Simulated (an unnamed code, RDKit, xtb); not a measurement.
# CH10ClPSi3: ranking a sample of isomers, part 2 of 2

A sample of isomers of CH10ClPSi3 is drawn. Aim: find which of them has the lowest free energy at 298.15 K, then its properties. The sample is small against all isomers, and the most stable one of this formula need not be in it.

xtb, the unnamed code and PySCF; isolated molecules.

### 6 Ranking at r2SCAN-D4/def2-SVP

| label | spin | r2SCAN-D4/def2-SVP (kcal/mol) | r2SCAN-D4/def2-SVP, relaxed (kcal/mol) | time |
| --- | --- | --- | --- | --- |
| c146c | singlet | 0.0 | 0.0 | 73 s |
| c528a | singlet | 3.1 | 2.6 | 70 s |
| c446c | singlet | 15.0 | 14.6 | 98 s |
| c493d | singlet | 15.4 | 14.8 | 61 s |
| c772b | singlet | 16.2 | 15.3 | 93 s |

c146c: Bond lengths: C1–Si4 1.867 Å, Cl2–Si4 2.095 Å, P3–Si4 2.253 Å, P3–Si5 2.263 Å, P3–Si6 2.267 Å, C1–H7 1.102 Å, C1–H8 1.101 Å, C1–H9 1.102 Å, Si4–H10 1.490 Å, Si5–H11 1.493 Å, Si5–H12 1.493 Å, Si5–H13 1.494 Å, Si6–H14 1.493 Å, Si6–H15 1.493 Å, Si6–H16 1.493 Å. Some angles: C1–Si4–Cl2 108.3°, C1–Si4–P3 110.5°, Cl2–Si4–P3 112.8°, Si4–P3–Si5 98.9°, Si4–P3–Si6 98.6°, Si5–P3–Si6 97.5°, C1–Si4–H10 111.8°, Cl2–Si4–H10 106.1°, P3–Si4–H10 107.4°, Si4–C1–H7 110.3°.

c528a: Bond lengths: C1–Si4 1.873 Å, P3–Si4 2.280 Å, P3–Si5 2.265 Å, Cl2–Si6 2.085 Å, P3–Si6 2.248 Å, C1–H7 1.102 Å, C1–H8 1.101 Å, C1–H9 1.101 Å, Si4–H10 1.497 Å, Si4–H11 1.497 Å, Si5–H12 1.496 Å, Si5–H13 1.492 Å, Si5–H14 1.495 Å, Si6–H15 1.493 Å, Si6–H16 1.489 Å. Some angles: C1–Si4–P3 109.7°, Si4–P3–Si5 96.1°, Si4–P3–Si6 96.7°, Si5–P3–Si6 95.4°, Cl2–Si6–P3 108.4°, C1–Si4–H10 111.2°, C1–Si4–H11 111.6°, P3–Si4–H10 105.6°, P3–Si4–H11 110.7°, Si4–C1–H7 110.5°.

c446c: Bond lengths: C1–Si4 1.893 Å, C1–Si5 1.898 Å, C1–Si6 1.872 Å, Cl2–Si6 2.089 Å, P3–Si6 2.264 Å, Si4–H7 1.492 Å, Si4–H8 1.494 Å, Si4–H9 1.497 Å, C1–H10 1.108 Å, Si5–H11 1.496 Å, Si5–H12 1.490 Å, Si5–H13 1.492 Å, Si6–H14 1.492 Å, P3–H15 1.433 Å, P3–H16 1.430 Å. Some angles: Si4–C1–Si5 111.3°, Si4–C1–Si6 111.7°, Si5–C1–Si6 113.4°, C1–Si6–Cl2 109.7°, C1–Si6–P3 110.5°, Cl2–Si6–P3 105.8°, C1–Si4–H7 110.1°, C1–Si4–H8 109.7°, C1–Si4–H9 110.7°, Si4–C1–H10 106.6°.

c493d: Bond lengths: C1–Si4 1.894 Å, C1–Si5 1.898 Å, P3–Si5 2.273 Å, C1–Si6 1.871 Å, Cl2–Si6 2.084 Å, Si4–H7 1.495 Å, Si4–H8 1.492 Å, Si4–H9 1.494 Å, C1–H10 1.110 Å, Si5–H11 1.495 Å, Si5–H12 1.494 Å, P3–H13 1.430 Å, P3–H14 1.430 Å, Si6–H15 1.490 Å, Si6–H16 1.490 Å. Some angles: Si4–C1–Si5 111.0°, Si4–C1–Si6 112.5°, Si5–C1–Si6 113.4°, C1–Si5–P3 110.3°, C1–Si6–Cl2 108.9°, C1–Si4–H7 110.3°, C1–Si4–H8 109.6°, C1–Si4–H9 110.2°, Si4–C1–H10 107.4°, Si5–C1–H10 106.3°.

### 7 Are they minima? Harmonic frequencies

The lowest few in one piece go on as finalists (c493d, c772b drop out). In this search the thermal terms come from GFN2-xTB at its own nearest minimum. The first, c146c:

The input, start.xyz:

```xyz
16
c146c
C     -0.424399    -0.775827     0.900370
Cl     0.692646     1.361509    -1.224437
P      2.429385    -1.763192    -0.644154
Si     1.168225    -0.098323     0.200436
Si     0.979990    -2.547310    -2.195189
Si     3.722038    -0.532235    -2.041767
H     -1.004519     0.029482     1.378249
H     -1.048294    -1.221487     0.109613
H     -0.212710    -1.550595     1.654866
H      1.981160     0.590666     1.241758
H      0.027468    -3.483712    -1.527541
H      1.774474    -3.298167    -3.212190
H      0.207935    -1.462712    -2.873376
H      4.825983    -1.415619    -2.520523
H      2.971172    -0.012081    -3.222704
H      4.297471     0.604250    -1.264027
```

The run is started by

```
$ xtb start.xyz --gfn 2 --ohess tight
```

Standard output (excerpt; [...] marks lines left out):

```text
* xtb version 6.7.1
[...]
          :  # basis functions                  64          :
[...]
          :  # electrons                        38          :
[...]
          :  Hamiltonian                  GFN2-xTB          :
[...]
          :  net charge                          0          :
          :  unpaired electrons                  0          :
[...]
   *** convergence criteria satisfied after 17 iterations ***
[...]
   *** GEOMETRY OPTIMIZATION CONVERGED AFTER 28 ITERATIONS ***
[...]
   *** convergence criteria satisfied after 3 iterations ***
[...]
         ::                     SUMMARY                     ::
         :::::::::::::::::::::::::::::::::::::::::::::::::::::
         :: total energy             -19.554171739027 Eh    ::
         :: gradient norm              0.000463477070 Eh/a0 ::
         :: HOMO-LUMO gap              4.204228525102 eV    ::
         ::.................................................::
         :: SCC energy               -19.713428734261 Eh    ::
         :: -> isotropic ES            0.051937731229 Eh    ::
         :: -> anisotropic ES          0.000750407956 Eh    ::
         :: -> anisotropic XC          0.005765125626 Eh    ::
         :: -> dispersion             -0.016462675828 Eh    ::
         :: repulsion energy           0.159256995234 Eh    ::
         :: add. restraining           0.000000000000 Eh    ::
         :: total charge              -0.000000000000 e     ::
         :::::::::::::::::::::::::::::::::::::::::::::::::::::
[...]
        19        2.0000           -0.3661941              -9.9646 (HOMO)
        20                         -0.2116916              -5.7604 (LUMO)
[...]
molecular dipole:
                 x           y           z       tot (Debye)
 q only:       -0.061      -0.128      -0.222
   full:       -0.142      -0.199       0.039       0.629
molecular quadrupole (traceless):
[...]
          | TOTAL ENERGY              -19.554171739081 Eh   |
          | TOTAL ENTHALPY            -19.443527519440 Eh   |
          | TOTAL FREE ENERGY         -19.497259818186 Eh   |
          | GRADIENT NORM               0.000464040270 Eh/α |
[...]
```

### 8 Thermal terms of the finalists

As xtb prints them, at 298.15 K, with its own treatment of low modes:

| label | SMILES | spin | lowest mode (cm⁻¹) | zero-point (kcal/mol) | G − E (kcal/mol) |
| --- | --- | --- | --- | --- | --- |
| c146c | C[Si@H](Cl)P([SiH3])[SiH3] | singlet | 25 | 60.7 | 35.7 |
| c528a | C[SiH2][P@@]([SiH3])[SiH2]Cl | singlet | 30 | 60.7 | 35.8 |
| c446c | [SiH3]C([SiH3])[Si@H](P)Cl | singlet | 24 | 57.9 | 33.6 |

### 9 Last filter: a higher level

Single points at CCSD(T)/def2-SVP + MP2/def2-TZVPP - MP2/def2-SVP on the refined geometries decide the order.

c146c, CCSD(T)/def2-SVP:

The input, input.yaml:

```yaml
crystal:
  periodic: [false, false, false]
  atoms:
    - {symbol: C, position_ang: [-0.424399, -0.775827, 0.900370]}
    - {symbol: Cl, position_ang: [0.692646, 1.361509, -1.224437]}
    - {symbol: P, position_ang: [2.429385, -1.763192, -0.644154]}
    - {symbol: Si, position_ang: [1.168225, -0.098323, 0.200436]}
    - {symbol: Si, position_ang: [0.979990, -2.547310, -2.195189]}
    - {symbol: Si, position_ang: [3.722038, -0.532235, -2.041767]}
    - {symbol: H, position_ang: [-1.004519, 0.029482, 1.378249]}
    - {symbol: H, position_ang: [-1.048294, -1.221487, 0.109613]}
    - {symbol: H, position_ang: [-0.212710, -1.550595, 1.654866]}
    - {symbol: H, position_ang: [1.981160, 0.590666, 1.241758]}
    - {symbol: H, position_ang: [0.027468, -3.483712, -1.527541]}
    - {symbol: H, position_ang: [1.774474, -3.298167, -3.212190]}
    - {symbol: H, position_ang: [0.207935, -1.462712, -2.873376]}
    - {symbol: H, position_ang: [4.825983, -1.415619, -2.520523]}
    - {symbol: H, position_ang: [2.971172, -0.012081, -3.222704]}
    - {symbol: H, position_ang: [4.297471, 0.604250, -1.264027]}
basis:
  gaussian:
    orbitals: def2-SVP
correlation:
  method: ccsd_t
  frozen_orbitals: {Cl: 5, Si: 5, C: 1, P: 5, H: 0}
```

The run is started by

```
$ dft run input.yaml --threads 4 --pin off --max-ram 7830MiB --events-out events.jsonl --progress --plain --runs-dir runs
```

Standard output (excerpt; [...] marks lines left out):

```text
Warning: RAYON_NUM_THREADS=4 ignored (pool sized by the plan → 4); use --threads N
Functional definition: HF
  name "HF"
[...]
1482 factors; integrals over basis functions are off by at most 1.2e-3 eV
[...]
mean field -46538.44954207 eV, -1710.2564757770 hartree, gradient 1.4e-6 eV, S^2 0.000000; 0 other end points of the search recorded, 0 dependent functions left out
26 core orbitals not correlated: weight in the atoms' cores, before any rotation towards them, 1.000 or more for the frozen orbitals, at most 0.000 for the correlated occupied ones
reference -46538.44954207 eV, -1710.2564757770 hartree; 19, 19 occupied and 109, 109 virtual orbitals, 1482 factors
second order -19.08985154 eV of doubles, -0.00000000 eV of singles
cycle   1  -20.92684508 eV  change    -1.8e0 eV  update   1.1e-1
[...]
cycle   8  -21.68346336 eV  change   -3.0e-5 eV  update   4.1e-5
perturbative correction -0.64456415 eV, -0.0236872957 hartree
Total energy: -46560.77756958 eV, -1711.0770156535 hartree
```

Wall time 25 s (4 threads of Arm Neoverse V1, shared host); peak memory 1.1 GiB.

### 10 c146c at MP2/def2-TZVPP

Changes to input.yaml since step 9:

```diff
@@ -1 +1,3 @@
+basis:
+  gaussian: {orbitals: def2-TZVPP}
 crystal:
@@ -19,7 +21,2 @@
     - {symbol: H, position_ang: [4.297471, 0.604250, -1.264027]}
-basis:
-  gaussian:
-    orbitals: def2-SVP
-correlation:
-  method: ccsd_t
-  frozen_orbitals: {Cl: 5, Si: 5, C: 1, P: 5, H: 0}
+correlation: {method: mp2, frozen_orbitals: {Cl: 5, Si: 5, C: 1, P: 5, H: 0}}
```

The run is started by

```
$ dft run input.yaml --threads 4 --pin off --max-ram 7830MiB --events-out events.jsonl --progress --plain --runs-dir runs
```

Standard output:

```text
Warning: RAYON_NUM_THREADS=4 ignored (pool sized by the plan → 4); use --threads N
[... 2 set-up lines as earlier in the session ...]
  exchange = exact_x
  correlation = 0
2169 factors; integrals over basis functions are off by at most 7.8e-4 eV
mean field evaluation 1: about -46551.5933 eV, gradient 3.0e1 eV
mean field evaluation 2: about -46552.0927 eV, gradient 3.0e1 eV
mean field evaluation 4: about -46555.4937 eV, gradient 3.8e0 eV
mean field evaluation 8: about -46555.5668 eV, gradient 2.4e-1 eV
mean field -46555.56726273 eV, -1710.8855404083 hartree, gradient 7.6e-6 eV, S^2 0.000000; 0 other end points of the search recorded, 0 dependent functions left out
26 core orbitals not correlated: weight in the atoms' cores, before any rotation towards them, 1.000 or more for the frozen orbitals, at most 0.000 for the correlated occupied ones
reference -46555.56726273 eV, -1710.8855404083 hartree; 19, 19 occupied and 336, 336 virtual orbitals, 2169 factors
second order -24.63868999 eV of doubles, -0.00000000 eV of singles
Total energy: -46580.20595271 eV, -1711.7909955647 hartree
```

Run time: 14 s. Hardware: 4 threads of Arm Neoverse V1, shared host; peak memory 1.5 GiB.

### 11 c528a at CCSD(T)/def2-SVP

The input, input.yaml:

```yaml
crystal:
  periodic: [false, false, false]
  atoms:
    - symbol: C
      position_ang: [-2.618433, 1.201234, -0.363653]
    - symbol: Cl
      position_ang: [-0.888578, 4.626057, -0.642794]
    - symbol: P
      position_ang: [0.731587, 1.593242, 0.087809]
    - symbol: Si
      position_ang: [-0.991235, 0.923968, -1.247999]
    - symbol: Si
      position_ang: [2.379000, 0.661980, -1.156298]
    - symbol: Si
      position_ang: [0.951503, 3.654551, -0.781010]
    - symbol: H
      position_ang: [-3.460377, 0.860333, -0.987592]
    - symbol: H
      position_ang: [-2.756683, 2.271211, -0.145793]
    - symbol: H
      position_ang: [-2.642366, 0.646340, 0.586969]
    - symbol: H
      position_ang: [-0.757579, -0.531317, -1.508198]
    - symbol: H
      position_ang: [-0.950653, 1.639657, -2.562354]
    - symbol: H
      position_ang: [2.100476, 0.717162, -2.625361]
    - symbol: H
      position_ang: [2.526603, -0.762315, -0.738856]
    - symbol: H
      position_ang: [3.653983, 1.393235, -0.884456]
    - symbol: H
      position_ang: [1.343542, 3.657001, -2.221693]
    - symbol: H
      position_ang: [1.940207, 4.442439, 0.006135]
basis:
  gaussian: {orbitals: def2-SVP}
correlation: {method: ccsd_t, frozen_orbitals: {Cl: 5, Si: 5, C: 1, P: 5, H: 0}}
```

The run is started by

```
$ dft run input.yaml --threads 4 --pin off --max-ram 7830MiB --events-out events.jsonl --progress --plain --runs-dir runs
```

Standard output (excerpt; [...] marks lines left out):

```text
Warning: RAYON_NUM_THREADS=4 ignored (pool sized by the plan → 4); use --threads N
[... 2 set-up lines as earlier in the session ...]
[...]
1483 factors; integrals over basis functions are off by at most 1.2e-3 eV
[...]
mean field -46538.35790206 eV, -1710.2531080686 hartree, gradient 1.1e-6 eV, S^2 0.000000; 0 other end points of the search recorded, 0 dependent functions left out
26 core orbitals not correlated: weight in the atoms' cores, before any rotation towards them, 1.000 or more for the frozen orbitals, at most 0.000 for the correlated occupied ones
reference -46538.35790206 eV, -1710.2531080686 hartree; 19, 19 occupied and 109, 109 virtual orbitals, 1483 factors
second order -19.07835520 eV of doubles, -0.00000000 eV of singles
cycle   1  -20.92636781 eV  change    -1.8e0 eV  update   1.1e-1
[...]
cycle   8  -21.68062147 eV  change   -3.1e-5 eV  update   4.5e-5
perturbative correction -0.64312135 eV, -0.0236342738 hartree
Total energy: -46560.68164488 eV, -1711.0734904858 hartree
```

It took 25 s on 4 threads of Arm Neoverse V1, shared host; peak memory 1.1 GiB.

### 12 Free energies and the winner

Energies in kcal/mol from c146c; G adds the thermal terms to the CCSD(T)/def2-SVP + MP2/def2-TZVPP - MP2/def2-SVP energy. The columns left of the relaxed level are at the tight-binding geometries.

| label | SMILES | spin | GFN2-xTB | HF/STO-3G | r2SCAN-D4/def2-SVP | r2SCAN-D4/def2-SVP, relaxed | HF/def2-SVP | MP2/def2-SVP | CCSD(T)/def2-SVP + MP2/def2-TZVPP - MP2/def2-SVP | G | share at equilibrium | T1 |
| --- | --- | --- | --- | --- | --- | --- | --- | --- | --- | --- | --- | --- |
| c146c | C[Si@H](Cl)P([SiH3])[SiH3] | singlet | 0.0 | 0.0 | 0.0 | 0.0 | 0.0 | 0.0 | 0.0 | 0.0 | 94.8 % | 0.011 |
| c528a | C[SiH2][P@@]([SiH3])[SiH2]Cl | singlet | -0.4 | 3.4 | 3.1 | 2.6 | 2.1 | 2.4 | 1.6 | 1.7 | 5.2 % | 0.011 |
| c446c | [SiH3]C([SiH3])[Si@H](P)Cl | singlet | 17.4 | 15.3 | 15.0 | 14.6 | 12.2 | 12.1 | 11.7 | 9.5 | < 0.1 % | 0.011 |

Lowest found: c146c, `C[Si@H](Cl)P([SiH3])[SiH3]`, a singlet. Bond lengths: C1–Si4 1.867 Å, Cl2–Si4 2.095 Å, P3–Si4 2.253 Å, P3–Si5 2.263 Å, P3–Si6 2.267 Å, C1–H7 1.102 Å, C1–H8 1.101 Å, C1–H9 1.102 Å, Si4–H10 1.490 Å, Si5–H11 1.493 Å, Si5–H12 1.493 Å, Si5–H13 1.494 Å, Si6–H14 1.493 Å, Si6–H15 1.493 Å, Si6–H16 1.493 Å. Some angles: C1–Si4–Cl2 108.3°, C1–Si4–P3 110.5°, Cl2–Si4–P3 112.8°, Si4–P3–Si5 98.9°, Si4–P3–Si6 98.6°, Si5–P3–Si6 97.5°, C1–Si4–H10 111.8°, Cl2–Si4–H10 106.1°, P3–Si4–H10 107.4°, Si4–C1–H7 110.3°.

```xyz
16

C    -0.4244   -0.7758    0.9004
Cl    0.6926    1.3615   -1.2244
P     2.4294   -1.7632   -0.6442
Si    1.1682   -0.0983    0.2004
Si    0.9800   -2.5473   -2.1952
Si    3.7220   -0.5322   -2.0418
H    -1.0045    0.0295    1.3782
H    -1.0483   -1.2215    0.1096
H    -0.2127   -1.5506    1.6549
H     1.9812    0.5907    1.2418
H     0.0275   -3.4837   -1.5275
H     1.7745   -3.2982   -3.2122
H     0.2079   -1.4627   -2.8734
H     4.8260   -1.4156   -2.5205
H     2.9712   -0.0121   -3.2227
H     4.2975    0.6042   -1.2640
```

### 13 Summary of results

What follows sums up all 2 parts.

```
                                 quantity                                                                     value
                   lowest structure found                                       C[Si@H](Cl)P([SiH3])[SiH3], singlet
                            next finalist           C[SiH2][P@@]([SiH3])[SiH2]Cl, singlet, 1.7 kcal/mol higher in G
share at equilibrium, among the finalists                                                                    94.8 %
                                   funnel  29 starts, 29 minima at GFN2-xTB, 12 screening runs, 5 relaxed, 3 ranked
```

**Reading.** `C[Si@H](Cl)P([SiH3])[SiH3]` comes out lowest. The margin, 1.7 kcal/mol, is modest. HF/STO-3G, r2SCAN-D4/def2-SVP, r2SCAN-D4/def2-SVP, relaxed, HF/def2-SVP and MP2/def2-SVP already put its bonding pattern lowest among the structures in one piece; GFN2-xTB favours the singlet C[SiH2][P@@]([SiH3])[SiH2]Cl (c528c, not a finalist). 9 minima inside the window were never screened. Lowest found is not proven lowest: the search is finite, and each finalist counts with one conformer. Only 8 drawn patterns were tried, so whole families of isomers are missing, and the result ranks this sample alone. The lowest isomer need not be the one that is made and kept in a bottle, which depends on barriers.
